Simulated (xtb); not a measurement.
**GFN1-xTB run of H2SO4 (sulfuric acid)**

What is the electronic atomisation energy of H2SO4 (sulfuric acid) at GFN1-xTB? 

The results are computed with xtb 6.7.1.

**1. Starting point**

The species is H2SO4 (7 atoms), meant as a singlet with charge 0. SMILES: `O=S(=O)(O)O`. The coordinates come from a GFN2-xTB relaxation. This is one conformer, not always the lowest.

Bond lengths: O1–S2 1.408 Å, S2–O3 1.426 Å, S2–O4 1.583 Å, S2–O5 1.584 Å, O4–H6 0.956 Å, O5–H7 0.955 Å. Angles: O1–S2–O3 121.4°, O1–S2–O4 109.1°, O1–S2–O5 109.2°, O3–S2–O4 107.1°, O3–S2–O5 107.0°, O4–S2–O5 101.1°, S2–O4–H6 107.1°, S2–O5–H7 107.1°.

**2. Energy and forces at GFN1-xTB**

Input file struc.xyz:

```xyz
7
start
O      0.355920    -1.603930     0.826820
S     -0.007510    -0.450020     0.105580
O     -0.922300    -0.512740    -0.986920
O     -0.560050     0.638090     1.114530
O      1.302360     0.264270    -0.427180
H     -1.281170     1.087460     0.677060
H      1.112740     0.576870    -1.309890
```

On the command line:

```
xtb struc.xyz --gfn 1 --grad > out.txt 2> xtb.err
```

Output:

```text
* xtb version 6.7.1
[...]
          :  # basis functions                  30          :
[...]
          :  # electrons                        32          :
[...]
          :  Hamiltonian                  GFN1-xTB          :
[...]
          :  net charge                          0          :
          :  unpaired electrons                  0          :
[...]
   *** convergence criteria satisfied after 11 iterations ***
[...]
         ::                     SUMMARY                     ::
         :::::::::::::::::::::::::::::::::::::::::::::::::::::
         :: total energy             -23.453773221208 Eh    ::
         :: gradient norm              0.024375779449 Eh/a0 ::
         :: HOMO-LUMO gap              9.279904484474 eV    ::
         ::.................................................::
         :: SCC energy               -23.572567267749 Eh    ::
         :: -> electrostatic           0.101006491654 Eh    ::
         :: repulsion energy           0.120766373022 Eh    ::
         :: dispersion energy         -0.001972326481 Eh    ::
         :: halogen bond corr.         0.000000000000 Eh    ::
         :: add. restraining           0.000000000000 Eh    ::
         :: total charge               0.000000000000 e     ::
         :::::::::::::::::::::::::::::::::::::::::::::::::::::
[...]
        16        2.0000           -0.5659370             -15.3999 (HOMO)
        17                         -0.2249068              -6.1200 (LUMO)
[...]
          | TOTAL ENERGY              -23.453773221208 Eh   |
          | GRADIENT NORM               0.024375779449 Eh/α |
          | HOMO-LUMO GAP               9.279904484474 eV   |
           -------------------------------------------------
[...]
```

Standard error:

```text
normal termination of xtb
```

Run time: 0.073 s. Hardware: 1 thread of AMD EPYC 7R43 (Zen 3), shared host.

**3. The H atom: the energy at GFN1-xTB**

Input file .CHRG:

```
0
```

Input file .UHF:

```
1
```

Input file input.xyz:

```xyz
1

H      0.000000     0.000000     0.000000
```

Run the same way, it converges to -0.40143 Eh (log not shown).

**4. The O atom: a single-point energy at GFN1-xTB**

Input file detailed.inp:

```
$chrg 0
$spin 2
$end
```

Input file coord:

```
$coord
      0.000000000000      0.000000000000      0.000000000000  o
$end
```

On the command line:

```
xtb coord --gfn 1 -I detailed.inp --sp --json > xtb.out 2> xtb.err
```

Output:

```text
* xtb version 6.7.1
[...]
          :  # basis functions                   4          :
[...]
          :  # electrons                         6          :
[...]
          :  Hamiltonian                  GFN1-xTB          :
[...]
          :  net charge                          0          :
          :  unpaired electrons                  2          :
[...]
   *** convergence criteria satisfied after 3 iterations ***
[...]
         ::                     SUMMARY                     ::
         :::::::::::::::::::::::::::::::::::::::::::::::::::::
         :: total energy              -4.350838196078 Eh    ::
         :: gradient norm              0.000000000000 Eh/a0 ::
         :: HOMO-LUMO gap              0.000000000000 eV    ::
         ::.................................................::
         :: SCC energy                -4.350838196078 Eh    ::
         :: -> electrostatic           0.000000000000 Eh    ::
         :: repulsion energy           0.000000000000 Eh    ::
         :: dispersion energy          0.000000000000 Eh    ::
         :: halogen bond corr.         0.000000000000 Eh    ::
         :: add. restraining           0.000000000000 Eh    ::
         :: total charge              -0.000000000000 e     ::
         :::::::::::::::::::::::::::::::::::::::::::::::::::::
[...]
         4        1.3333           -0.6573188             -17.8866 (HOMO)
      -------------------------------------------------------------
[...]
          | TOTAL ENERGY               -4.350838196078 Eh   |
          | GRADIENT NORM               0.000000000000 Eh/α |
          | HOMO-LUMO GAP              17.886554000000 eV   |
           -------------------------------------------------
[...]
```

Standard error:

```text
normal termination of xtb
```

Wall time 0.077 s (1 thread of AMD EPYC 7R43 (Zen 3), shared host).

**5. The S atom: a single-point energy at GFN1-xTB**

Input file start.xyz:

```xyz
1
S
S      0.000000     0.000000     0.000000
```

Run the same way, it converges to -3.53411 Eh (log not shown).

**6. Outcome**

At GFN1-xTB:

| quantity | value |
| --- | --- |
| molecule: total energy | -23.45377 Eh |
| molecule: dipole moment | 4.78 D |
| molecule: HOMO energy | -15.40 eV |
| molecule: LUMO energy | -6.12 eV |
| molecule: HOMO–LUMO gap | 9.28 eV |
| molecule: dispersion energy | -5.18 kJ/mol |
| molecule: largest force on an atom | 0.544 eV/Å |
| H atom: total energy | -0.40143 Eh |
| H atom: dipole moment | 0.00 D |
| H atom: HOMO energy (partly filled) | -10.92 eV |
| O atom: total energy | -4.35084 Eh |
| O atom: dipole moment | 0.00 D |
| O atom: HOMO energy (partly filled) | -17.89 eV |
| S atom: total energy | -3.53411 Eh |
| S atom: dipole moment | 0.00 D |
| S atom: HOMO energy (partly filled) | -12.12 eV |
| S atom: LUMO energy | -1.71 eV |
| electronic atomisation energy | 46.625 eV |

The method runs without spin polarisation, so open shells lack the exchange term that lowers high spin: such energies come out too high. The largest force (molecule) is 0.54 eV/Å: the shape isn't a stationary point for this species at this level. Taking the molecule apart into free atoms costs 46.63 eV (4499 kJ/mol), before zero-point energy and without spin-orbit coupling. Tight-binding and semi-empirical models aren't fitted to free atoms, so this value can be far from the true one.
